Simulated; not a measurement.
# Alloy of MoS2 and WSe2 (12 of 36 Mo sites, 24 of 72 S sites exchanged), 108 atoms

Wanted: the relaxed alloy cell and its gap (PBEsol and HSE06).

Program: an electronic-structure code, PAW, plane waves. These are calculated values, not measurements.

### 1 The starting cell

108 atoms (24 Mo, 12 W, 48 S, 24 Se); a = 19.100 Å, b = 19.100 Å, c = 18.000 Å, α = 90.00°, β = 90.00°, γ = 120.00°. All atoms were shaken off their sites by about 0.02 Å along each axis.

Steps to follow: (2) PBEsol cell relaxation at the Γ point alone, on 1 × data-centre GPU with 11 threads; (3) HSE06 single point at the Γ point alone, on 1 × data-centre GPU with 11 threads.

### 2 PBEsol relaxation of the cell and the positions

in.yaml reads:

```yaml
crystal:
  lattice:
    - [19.100160, 0.000000, 0.000000]
    - [-9.550080, 16.541223, 0.000000]
    - [0.000000, 0.000000, 18.000000]
  atoms:
    - { symbol: Mo, position: [0.055626, 0.112005, 0.498222] }
    - { symbol: Mo, position: [0.055548, 0.446376, 0.499993] }
    - { symbol: Mo, position: [0.055483, 0.777385, 0.500157] }
    - { symbol: Mo, position: [0.221158, 0.109098, 0.499814] }
    - { symbol: Mo, position: [0.222018, 0.278854, 0.499056] }
    - { symbol: Mo, position: [0.223094, 0.444648, 0.498805] }
    - { symbol: Mo, position: [0.220559, 0.611514, 0.498346] }
    - { symbol: Mo, position: [0.220235, 0.775036, 0.498033] }
    - { symbol: Mo, position: [0.388367, 0.277552, 0.500035] }
    - { symbol: Mo, position: [0.388797, 0.444812, 0.500777] }
    - { symbol: Mo, position: [0.388306, 0.611507, 0.500778] }
    - { symbol: Mo, position: [0.390399, 0.778484, 0.500089] }
    - { symbol: Mo, position: [0.386121, 0.942813, 0.501594] }
    - { symbol: Mo, position: [0.553024, 0.276831, 0.498957] }
    - { symbol: Mo, position: [0.554441, 0.776451, 0.500341] }
    - { symbol: Mo, position: [0.555879, 0.944729, 0.498439] }
    - { symbol: Mo, position: [0.722618, 0.111404, 0.499840] }
    - { symbol: Mo, position: [0.720369, 0.775212, 0.498235] }
    - { symbol: Mo, position: [0.721697, 0.944272, 0.499680] }
    - { symbol: Mo, position: [0.889120, 0.111477, 0.500971] }
    - { symbol: Mo, position: [0.888595, 0.277037, 0.501065] }
    - { symbol: Mo, position: [0.888717, 0.445057, 0.498443] }
    - { symbol: Mo, position: [0.889440, 0.612394, 0.501319] }
    - { symbol: Mo, position: [0.890197, 0.943210, 0.499610] }
    - { symbol: W, position: [0.055322, 0.277856, 0.500696] }
    - { symbol: W, position: [0.055656, 0.609843, 0.500401] }
    - { symbol: W, position: [0.054388, 0.942893, 0.500693] }
    - { symbol: W, position: [0.221434, 0.944412, 0.499144] }
    - { symbol: W, position: [0.390302, 0.112560, 0.500528] }
    - { symbol: W, position: [0.555340, 0.111378, 0.499969] }
    - { symbol: W, position: [0.555809, 0.445220, 0.502362] }
    - { symbol: W, position: [0.553732, 0.611105, 0.501216] }
    - { symbol: W, position: [0.720407, 0.277171, 0.499439] }
    - { symbol: W, position: [0.721152, 0.443404, 0.500072] }
    - { symbol: W, position: [0.721611, 0.609120, 0.500030] }
    - { symbol: W, position: [0.887829, 0.775816, 0.499599] }
    - { symbol: S, position: [0.111870, 0.055593, 0.588655] }
    - { symbol: S, position: [0.110752, 0.221692, 0.590296] }
    - { symbol: S, position: [0.111611, 0.389074, 0.589019] }
    - { symbol: S, position: [0.112665, 0.722183, 0.589069] }
    - { symbol: S, position: [0.110249, 0.888882, 0.589616] }
    - { symbol: S, position: [0.279518, 0.224139, 0.587817] }
    - { symbol: S, position: [0.278917, 0.391041, 0.587872] }
    - { symbol: S, position: [0.278882, 0.721331, 0.589053] }
    - { symbol: S, position: [0.446076, 0.222367, 0.589275] }
    - { symbol: S, position: [0.445678, 0.389265, 0.588115] }
    - { symbol: S, position: [0.443331, 0.721113, 0.588529] }
    - { symbol: S, position: [0.444289, 0.890072, 0.587995] }
    - { symbol: S, position: [0.611491, 0.054288, 0.589683] }
    - { symbol: S, position: [0.612706, 0.224471, 0.587383] }
    - { symbol: S, position: [0.610487, 0.388708, 0.589728] }
    - { symbol: S, position: [0.610729, 0.555132, 0.588890] }
    - { symbol: S, position: [0.609835, 0.888104, 0.586198] }
    - { symbol: S, position: [0.776488, 0.389975, 0.587295] }
    - { symbol: S, position: [0.776480, 0.888579, 0.589407] }
    - { symbol: S, position: [0.944921, 0.056279, 0.589956] }
    - { symbol: S, position: [0.945035, 0.221567, 0.587918] }
    - { symbol: S, position: [0.944992, 0.554577, 0.588062] }
    - { symbol: S, position: [0.944517, 0.723628, 0.588611] }
    - { symbol: S, position: [0.112729, 0.223152, 0.409820] }
    - { symbol: S, position: [0.109997, 0.389417, 0.412658] }
    - { symbol: S, position: [0.111228, 0.721068, 0.411810] }
    - { symbol: S, position: [0.110759, 0.887558, 0.412083] }
    - { symbol: S, position: [0.279165, 0.057102, 0.411709] }
    - { symbol: S, position: [0.276846, 0.222154, 0.413085] }
    - { symbol: S, position: [0.278009, 0.389234, 0.411702] }
    - { symbol: S, position: [0.275976, 0.552814, 0.410909] }
    - { symbol: S, position: [0.279141, 0.722151, 0.411454] }
    - { symbol: S, position: [0.277702, 0.890820, 0.410539] }
    - { symbol: S, position: [0.445909, 0.224922, 0.411784] }
    - { symbol: S, position: [0.443783, 0.554227, 0.412738] }
    - { symbol: S, position: [0.443335, 0.721415, 0.410931] }
    - { symbol: S, position: [0.444365, 0.888280, 0.411277] }
    - { symbol: S, position: [0.611349, 0.221247, 0.410699] }
    - { symbol: S, position: [0.610479, 0.388212, 0.410350] }
    - { symbol: S, position: [0.611215, 0.721006, 0.410466] }
    - { symbol: S, position: [0.611233, 0.888332, 0.412444] }
    - { symbol: S, position: [0.777067, 0.220339, 0.410382] }
    - { symbol: S, position: [0.777265, 0.720809, 0.411147] }
    - { symbol: S, position: [0.777600, 0.888650, 0.410411] }
    - { symbol: S, position: [0.944907, 0.057074, 0.411316] }
    - { symbol: S, position: [0.945212, 0.222180, 0.409761] }
    - { symbol: S, position: [0.941793, 0.723033, 0.411660] }
    - { symbol: S, position: [0.943200, 0.890434, 0.412077] }
    - { symbol: Se, position: [0.109098, 0.555326, 0.589269] }
    - { symbol: Se, position: [0.279378, 0.056381, 0.589251] }
    - { symbol: Se, position: [0.279633, 0.556223, 0.587530] }
    - { symbol: Se, position: [0.278637, 0.891678, 0.587770] }
    - { symbol: Se, position: [0.444213, 0.057046, 0.590695] }
    - { symbol: Se, position: [0.442354, 0.553430, 0.591187] }
    - { symbol: Se, position: [0.610654, 0.722495, 0.586521] }
    - { symbol: Se, position: [0.777308, 0.056025, 0.589151] }
    - { symbol: Se, position: [0.774838, 0.220245, 0.589256] }
    - { symbol: Se, position: [0.777079, 0.554966, 0.588324] }
    - { symbol: Se, position: [0.778872, 0.722125, 0.587935] }
    - { symbol: Se, position: [0.944733, 0.390930, 0.588944] }
    - { symbol: Se, position: [0.944570, 0.888438, 0.588215] }
    - { symbol: Se, position: [0.111633, 0.056712, 0.411174] }
    - { symbol: Se, position: [0.112176, 0.556683, 0.411610] }
    - { symbol: Se, position: [0.444639, 0.054887, 0.411556] }
    - { symbol: Se, position: [0.443875, 0.388736, 0.411634] }
    - { symbol: Se, position: [0.612714, 0.055774, 0.411079] }
    - { symbol: Se, position: [0.609792, 0.554545, 0.411332] }
    - { symbol: Se, position: [0.777504, 0.055840, 0.411896] }
    - { symbol: Se, position: [0.777396, 0.388200, 0.410570] }
    - { symbol: Se, position: [0.777992, 0.556880, 0.413517] }
    - { symbol: Se, position: [0.943695, 0.387709, 0.410792] }
    - { symbol: Se, position: [0.942921, 0.555389, 0.412159] }
kpoints:
  mp_grid: { grid: [1, 1, 1] }
hamiltonian:
  xc: pbesol
scf:
  occupations: { method: fermi_dirac, width: 0.01 }
relax:
  f_tol: 0.03
  max_steps: 80
  escape_saddle: false
  adjacent_minimum: "off"
  cell: { fix: [c, alpha, beta] }
output:
  forces: true
  eigenvalues: true
  populations: true
```

Log:

```text
Pseudopotentials: kind: paw
Functional definition: PBEsol
  exchange = pbesol_x
  correlation = pbesol_c
Crystal: 108 atoms, lattice volume = 5686.920 Å³
Basis set: ecut = 420 eV, 111169 PW (Γ), exchange–correlation on 256×256×250 points (8 copies of the dense FFT grid, shifted against one another)
Bands: 706, of which v1, the nominal top of the filled ones, is band 588 counted from 1 (587 counted from 0)
Symmetry: 1 space group operations
Space group: P1 (ITA 1), of the structure as read, at distance tolerance 1.8e-4 Å
k-points: 1
Non-local potential: Mo, projectors of the file, l = 0: 3, l = 1: 2, l = 2: 2, l = 3: 1
Non-local potential: W, projectors of the file, l = 0: 3, l = 1: 2, l = 2: 2, l = 3: 1
Non-local potential: S, projectors of the file, l = 0: 2, l = 1: 2, l = 2: 2
Non-local potential: Se, projectors of the file, l = 0: 2, l = 1: 2, l = 2: 3, l = 3: 1
PAW form: soft (Blöchl's): semilocal exchange-correlation on the pseudo side does not see the compensation charge
PAW frozen core: Mo, regenerated for the run's functional, and the local potential with it (the file was generated under x = pbe(κ = 0.804, μ = 0.2195149727645171), c = pbe(β = 0.06672455060314922))
PAW frozen core: W, regenerated for the run's functional, and the local potential with it (the file was generated under x = pbe(κ = 0.804, μ = 0.2195149727645171), c = pbe(β = 0.06672455060314922))
PAW frozen core: S, regenerated for the run's functional, and the local potential with it (the file was generated under x = pbe(κ = 0.804, μ = 0.2195149727645171), c = pbe(β = 0.06672455060314922))
PAW frozen core: Se, regenerated for the run's functional, and the local potential with it (the file was generated under x = pbe(κ = 0.804, μ = 0.2195149727645171), c = pbe(β = 0.06672455060314922))
PAW one-centre angular grid: Mo, 590 points (default); XC on 64 Gauss nodes
PAW one-centre angular grid: W, 590 points (default); XC on 64 Gauss nodes
PAW one-centre angular grid: S, 110 points (default); XC on 64 Gauss nodes
PAW one-centre angular grid: Se, 590 points (default); XC on 64 Gauss nodes
Initial density: superposition of atomic densities (neutral atoms: chi_scale 0, normalization atom), corrected by the library's trained network
Initial wavefunctions: pseudopotential atomic-orbital guess
Functional: x = pbesol(κ = 0.804, μ = 0.12345679012345678), c = pbesol(β = 0.046)
SCF iter   1: F=—  HF=-413360.609373 eV  |F-HF|=—  |Δ(HF+E_count)|=         —  Δρ=4.64e-3  dr2=2.52e0  ethr=1.77e-3  ⟨swp⟩=8.0  Hψ=3076  notcnv=0
preconditioner: auto → Resta (q_TF=auto, 2.098 Å⁻¹)  ε∞=3.5  [insulator: Δε(μ)=1.697 eV  Ē_g=7.936 eV  σ=0.010 eV  W_gap=1.00  n_scr=888 (ndim 8)  ℏωp=12.5 eV  f_vac=0.631  D(μ)=0.00/eV (n_scr^D=0)  ε∞_Penn≈3.5  vacuum switching on, ρ_ref=4.6e-3 e/Å³]
SCF iter   2: F=—  HF=-413360.570786 eV  |F-HF|=—  |Δ(HF+E_count)|=   3.86e-2  Δρ=3.13e-3  dr2=1.58e0  ethr=2.15e-4  ⟨swp⟩=3.0  Hψ=1104  notcnv=0  defer=110
SCF iter   3: F=—  HF=-413360.444453 eV  |F-HF|=—  |Δ(HF+E_count)|=   1.26e-1  Δρ=1.65e-3  dr2=1.37e-1  ethr=1.34e-4  ⟨swp⟩=3.0  Hψ=857  notcnv=0  defer=110
SCF iter   4: F=—  HF=-413360.489763 eV  |F-HF|=—  |Δ(HF+E_count)|=   4.53e-2  Δρ=1.01e-3  dr2=1.23e-1  ethr=1.16e-5  ⟨swp⟩=4.0  Hψ=1013  notcnv=0  defer=110
SCF iter   5: F=—  HF=-413360.491171 eV  |F-HF|=—  |Δ(HF+E_count)|=   1.41e-3  Δρ=2.87e-4  dr2=6.77e-3  ethr=1.05e-5  ⟨swp⟩=3.0  Hψ=846  notcnv=0  defer=110
SCF iter   6: F=—  HF=-413360.491872 eV  |F-HF|=—  |Δ(HF+E_count)|=   7.01e-4  Δρ=1.59e-4  dr2=3.41e-3  ethr=5.76e-7  ⟨swp⟩=3.0  Hψ=1020  notcnv=0  defer=110
SCF iter   7: F=—  HF=-413360.492417 eV  |F-HF|=—  |Δ(HF+E_count)|=   5.45e-4  Δρ=5.94e-5  dr2=4.63e-4  ethr=2.90e-7  ⟨swp⟩=2.0  Hψ=853  notcnv=0  defer=110
SCF iter   8: F=—  HF=-413360.492082 eV  |F-HF|=—  |Δ(HF+E_count)|=   3.35e-4  Δρ=3.57e-5  dr2=2.12e-4  ethr=3.94e-8  ⟨swp⟩=3.0  Hψ=917  notcnv=0  defer=110
SCF iter   9: F=—  HF=-413360.492094 eV  |F-HF|=—  |Δ(HF+E_count)|=   1.27e-5  Δρ=2.40e-5  dr2=7.75e-5  ethr=1.80e-8  ⟨swp⟩=3.0  Hψ=931  notcnv=0  defer=110
SCF iter  10: F=—  HF=-413360.488831 eV  |F-HF|=—  |Δ(HF+E_count)|=   3.26e-3  Δρ=9.67e-6  dr2=1.06e-5  ethr=6.59e-9  ⟨swp⟩=2.0  Hψ=905  notcnv=0  defer=110
SCF iter  11: F=—  HF=-413360.488834 eV  |F-HF|=—  |Δ(HF+E_count)|=   2.97e-6  Δρ=4.78e-6  dr2=2.33e-6  ethr=9.03e-10  ⟨swp⟩=3.0  Hψ=849  notcnv=0  defer=110
SCF iter  12: F=—  HF=-413360.488835 eV  |F-HF|=—  |Δ(HF+E_count)|=   4.14e-7  Δρ=3.04e-6  dr2=1.21e-6  ethr=1.98e-10  ⟨swp⟩=3.0  Hψ=894  notcnv=0  defer=110
SCF iter  13: F=—  HF=-413360.488835 eV  |F-HF|=—  |Δ(HF+E_count)|=   3.00e-7  Δρ=1.60e-6  dr2=1.80e-7  ethr=1.03e-10  ⟨swp⟩=2.0  Hψ=913  notcnv=0  defer=110
SCF iter  14: F=-413360.488835 eV  HF=-413360.488835 eV  |F-HF|=7.43e-8  |Δ(HF+E_count)|=   3.76e-7  Δρ=9.83e-7  dr2=9.82e-8  ethr=8.50e-12  ⟨swp⟩=13.0  Hψ=3090  notcnv=0
SCF 1 converged in 14 iterations: F = -413360.488835 eV  dr2 = 9.82e-8
relax step   1: F+E_penalty+E_count = -413360.48883525 eV  Δ(F+E_penalty+E_count) = +0.000e0 eV  max|allowed force component| = 2.798e0 eV/Å  Δτ_max = 0.0000 Å  P = +0.336 GPa  Ω = 5686.920 Å³  fix = [c, alpha, beta]  reactions: c +0.452 GPa; alpha +0.086, beta +0.093 GPa/rad  (14 SCF iters, dr2 threshold 1.00e-7 eV, accepted)
Crystal: 108 atoms, lattice volume = 5695.578 Å³
Basis set: ecut = 420 eV, 111257 PW (Γ), exchange–correlation on 256×256×250 points (8 copies of the dense FFT grid, shifted against one another)
Initial density: handed on by an earlier stage of this run
Initial wavefunctions: those handed on with the density
iter 1 solved again at ethr=3.54e-4 eV; its pass at ethr=3.10e-3 eV (dr2=4.17e0 eV) is discarded
SCF iter   1: F=—  HF=-413365.426700 eV  |F-HF|=—  |Δ(HF+E_count)|=         —  Δρ=6.58e-3  dr2=4.20e0  ethr=3.54e-4  ⟨swp⟩=7.0  Hψ=3158  notcnv=0  defer=6
preconditioner: auto → Resta (q_TF=auto, 2.098 Å⁻¹)  ε∞=3.5  [insulator: Δε(μ)=1.641 eV  Ē_g=7.951 eV  σ=0.010 eV  W_gap=1.00  n_scr=888 (ndim 8)  ℏωp=12.5 eV  f_vac=0.629  D(μ)=0.00/eV (n_scr^D=0)  ε∞_Penn≈3.5  vacuum switching on, ρ_ref=4.6e-3 e/Å³]
SCF iter   2: F=—  HF=-413365.404474 eV  |F-HF|=—  |Δ(HF+E_count)|=   2.22e-2  Δρ=5.84e-3  dr2=5.73e0  ethr=3.54e-4  ⟨swp⟩=3.0  Hψ=1224  notcnv=0  defer=110
SCF iter   3: F=—  HF=-413364.880339 eV  |F-HF|=—  |Δ(HF+E_count)|=   5.24e-1  Δρ=2.65e-3  dr2=3.87e-1  ethr=3.54e-4  ⟨swp⟩=3.0  Hψ=855  notcnv=0  defer=110
[... from here the SCF cycle lines were not kept, up to the last twenty ...]
relax step   2: F+E_penalty+E_count = -413364.82231176 eV  Δ(F+E_penalty+E_count) = -4.333e0 eV  max|allowed force component| = 9.771e-1 eV/Å  Δτ_max = 0.1969 Å  P = -0.268 GPa  Ω = 5695.578 Å³  energy of the carried Pulay correction = -3.762e-4 eV  fix = [c, alpha, beta]  reactions: c -0.404 GPa; alpha -0.013, beta -0.009 GPa/rad  (11 SCF iters, dr2 threshold 1.08e-5 eV, accepted)
Crystal: 108 atoms, lattice volume = 5681.044 Å³
Basis set: ecut = 420 eV, 111017 PW (Γ), exchange–correlation on 256×256×250 points (8 copies of the dense FFT grid, shifted against one another)
preconditioner: auto → Resta (q_TF=auto, 2.098 Å⁻¹)  ε∞=3.5  [insulator: Δε(μ)=1.707 eV  Ē_g=7.973 eV  σ=0.010 eV  W_gap=1.00  n_scr=888 (ndim 8)  ℏωp=12.5 eV  f_vac=0.630  D(μ)=0.00/eV (n_scr^D=0)  ε∞_Penn≈3.5  vacuum switching on, ρ_ref=4.6e-3 e/Å³]
relax step   3: F+E_penalty+E_count = -413365.56564564 eV  Δ(F+E_penalty+E_count) = -7.433e-1 eV  max|allowed force component| = 5.689e-2 eV/Å  Δτ_max = 0.1059 Å  P = +0.027 GPa  Ω = 5681.044 Å³  energy of the carried Pulay correction = +2.556e-4 eV  fix = [c, alpha, beta]  reactions: c +0.034 GPa; alpha +0.001, beta +0.001 GPa/rad  (11 SCF iters, dr2 threshold 1.08e-5 eV, accepted)
[... 12 lines left out ...]
relax step   4: F+E_penalty+E_count = -413365.56786763 eV  Δ(F+E_penalty+E_count) = -2.222e-3 eV  max|allowed force component| = 3.135e-3 eV/Å  Δτ_max = 0.0062 Å  P = +0.002 GPa  Ω = 5682.312 Å³  energy of the carried Pulay correction = +2.004e-4 eV  fix = [c, alpha, beta]  reactions: c +0.001 GPa; alpha +0.000, beta +0.000 GPa/rad  (8 SCF iters, dr2 threshold 2.02e-7 eV, accepted)
Initial wavefunctions: pseudopotential atomic-orbital guess (no wavefunctions were taken with the density)
iter 1 solved again at ethr=1.22e-6 eV; its pass at ethr=3.10e-3 eV (dr2=1.44e-2 eV) is discarded
SCF iter   1: F=—  HF=-413365.570321 eV  |F-HF|=—  |Δ(HF+E_count)|=         —  Δρ=2.13e-6  dr2=2.16e-7  ethr=1.22e-6  ⟨swp⟩=5.0  Hψ=5242  notcnv=0
eigensolver tolerance schedule: the retry pair's looser diagonalisation over-reported the residual by 66700.11 of it (diagonalisation noise at an unbounded share of the residual, at the tolerance the schedule requests for it); recorded, not acted on — ethr = c·dr2/N_el stays at c = 1.0e-1
SCF iter   2: F=—  HF=-413365.567592 eV  |F-HF|=—  |Δ(HF+E_count)|=   2.73e-3  Δρ=1.28e-6  dr2=1.48e-7  ethr=1.83e-11  ⟨swp⟩=6.0  Hψ=2419  notcnv=0
SCF iter   3: F=—  HF=-413365.567592 eV  |F-HF|=—  |Δ(HF+E_count)|=   4.83e-9  Δρ=8.28e-7  dr2=4.30e-8  ethr=1.26e-11  ⟨swp⟩=2.0  Hψ=1032  notcnv=0
SCF iter   4: F=—  HF=-413365.567592 eV  |F-HF|=—  |Δ(HF+E_count)|=   1.44e-8  Δρ=5.61e-7  dr2=2.30e-8  ethr=3.65e-12  ⟨swp⟩=2.0  Hψ=1032  notcnv=0
SCF iter   5: F=—  HF=-413365.567592 eV  |F-HF|=—  |Δ(HF+E_count)|=   1.78e-8  Δρ=2.42e-7  dr2=7.52e-9  ethr=1.96e-12  ⟨swp⟩=2.0  Hψ=902  notcnv=0
SCF iter   6: F=—  HF=-413365.567592 eV  |F-HF|=—  |Δ(HF+E_count)|=   2.79e-9  Δρ=1.01e-7  dr2=1.43e-9  ethr=1.00e-12  ⟨swp⟩=2.0  Hψ=868  notcnv=0
SCF iter   7: F=-413365.567592 eV  HF=-413365.567592 eV  |F-HF|=2.91e-10  |Δ(HF+E_count)|=   1.34e-9  Δρ=6.25e-8  dr2=3.29e-10  ethr=1.00e-12  ⟨swp⟩=5.0  Hψ=2311  notcnv=0
SCF 5 converged in 7 iterations: F = -413365.567592 eV  dr2 = 3.29e-10
relax step   5: F+E_penalty+E_count = -413365.56759207 eV  Δ(F+E_penalty+E_count) = +2.756e-4 eV  max|allowed force component| = 3.130e-3 eV/Å  Δτ_max = 0.0000 Å  P = +0.002 GPa  Ω = 5682.312 Å³  fix = [c, alpha, beta]  reactions: c +0.001 GPa; alpha +0.000, beta +0.000 GPa/rad  stress off target by 2.09e-3 GPa on what of the cell is left free  SCF on the basis re-selected at this cell (its energy [...]
SCF converged after 7 iterations
Free energy (F): -413365.567592 eV
Harris-Foulkes:  -413365.567592 eV  (|F-HF|=2.91e-10)
Internal energy: -413365.567592 eV  (E = F + TS)
E sigma→0 (E₀):  -413365.567592 eV
Fermi energy:    1.115432 eV
--- Per-component energies (eV) ---
  E_band       = -26844.816133
  E_kinetic    = 24046.198602
  E_local      = -761898.647981  (includes V_loc(G=0)·N_el)
  E_nonlocal   = -9341.539486
  E_hartree    = 367658.747696
  E_xc         = -14693.922193
  E_vxc        = -14945.803580  (∫ρ·V_xc dr)
  E_paw        = -249552.917156  (= ΣΔE_a)
  E_vpaw       = -22.505935  (= ΣTr[D̂ρ^β])
  E_aug_tail   = -0.014300  (compensation charges beyond the density's cutoff)
  E_ewald      = 230381.666159
  E_core_change = 34.861067  (= ΣΔE_core)
  E_smearing   = -0.000000  (= −TS)
  E_closure    = -0.000000  (closes the sum)
  Σ components = -413365.567592   (vs F -413365.567592, Δ=0.00e0)
--- Forces (eV/Å), atoms counted from 1 ---
  atom   1  Mo     0.00087270     0.00047716     0.00123195
  atom   2  Mo     0.00106565     0.00204250    -0.00060130
  atom   3  Mo    -0.00025917     0.00179447     0.00285530
[... 8 atoms left out ...]
  atom  12  Mo     0.00233564     0.00006057     0.00223171
[... 1 atom left out ...]
  atom  14  Mo     0.00044060     0.00120412    -0.00271751
[... 11 atoms left out ...]
  atom  26  W      0.00076421    -0.00289601     0.00142584
[... 5 atoms left out ...]
  atom  32  W     -0.00207663     0.00131969     0.00205142
[... 1 atom left out ...]
  atom  34  W      0.00070458    -0.00312966    -0.00172469
  atom  35  W      0.00123353     0.00229416     0.00235098
[... 14 atoms left out ...]
  atom  50  S     -0.00141361    -0.00185885     0.00246495
[... 58 atoms left out ...]
  max |Σ_I F_I| component: 6.58e-7 eV/Å
--- Stress (GPa, compression-positive) ---
        0.001911       0.000146      -0.000220
        0.000146       0.001975      -0.000153
       -0.000220      -0.000153       0.001128
  P = ⅓ Tr σ = 0.0017 GPa (0.017 kbar)
--- Band table (eV) ---
  k-point 0: bands = [... 576 lower levels ..., "-0.2029", "-0.1932", "-0.1833", "-0.1643", "-0.1585", "-0.1435", "-0.1202", "-0.1070", "-0.0951", "0.0983", "0.2575", "0.2586", "1.9661", "2.0065", "2.0611", "2.0724", "2.0818", "2.1059", "2.1214", "2.1370", "2.3879", "2.3921", "2.4079", "2.4201", ... 106 higher levels ...]
--- Relaxed structure (4 steps of the walk, 4 accepted, 1 SCFs on fresh bases) ---
  F+E_penalty+E_count = -413365.56759207 eV   max|allowed force component| = 3.130e-3 eV/Å   (the final SCF, on the basis selected at the relaxed cell)
  cell:  # Å, volume = 5682.3124 Å³
    - [19.095565629293063, 0.0005423502545564403, 1.0917578754721473e-111]
    - [-9.547313125570382, 16.531526368029922, -1.496201394121084e-111]
    - [1.0288731486280038e-111, -1.0341317697566971e-111, 18.0]
  atoms:
    - { symbol: Mo, position: [0.05474401843198869, 0.11143040026281359, 0.49908137717721723] }
    - { symbol: Mo, position: [0.05716507152175912, 0.4432642503922689, 0.49916322190322904] }
[... 106 atoms left out; the next input holds them all, rounded ...]
--- Löwdin populations: 108 sites ---
  site symbol       q [e]
     0     Mo     13.7348
     1     Mo     13.7771
[... 106 atoms left out ...]
  spilling = 0.006480 (of n_electrons = 1176.000000)
```

Run time: 49 s. Hardware: 1 × data-centre GPU with 11 threads, shared host; peak host memory 2.5 GiB.

Step by step (solves on a freshly chosen basis count as rows, and their energies jump a little):

```tsv
accepted step	energy change (eV)	largest force component (eV/Å)	SCF cycles	pressure (GPa)
1	0.000	2.798	14	0.34
2	-4.333	0.977	11	-0.27
3	-5.077	0.057	11	0.03
4	-5.079	0.003	8	0.00
5	-5.079	0.003	7	0.00
```

Largest shifts, less the median shift:

```tsv
atom	shift (Å)	dx	dy	dz
Se108	0.198	0.034	0.050	-0.189
Se91	0.198	-0.005	0.010	0.198
Se105	0.184	-0.011	-0.009	-0.184
Se106	0.181	-0.011	0.019	-0.180
Se87	0.181	-0.034	-0.022	0.176
Se88	0.180	0.013	-0.063	0.168
Se101	0.166	-0.032	-0.008	-0.163
Se95	0.163	-0.017	-0.008	0.162
```

|  | before | after | change |
| --- | --- | --- | --- |
| a (Å) | 19.100 | 19.096 | -0.02 % |
| b (Å) | 19.100 | 19.090 | -0.05 % |
| c (Å) | 18.000 | 18.000 | +0.00 % |
| volume (Å³/atom) | 52.657 | 52.614 | -0.08 % |

At the Γ point alone the filled levels end at 0.259 eV and the empty ones begin at 1.966 eV, a spacing of 1.71 eV.

The top filled level lies 5.64 eV and the lowest empty level 3.93 eV below the vacuum level.

(Part 1 of 2 ends here.)
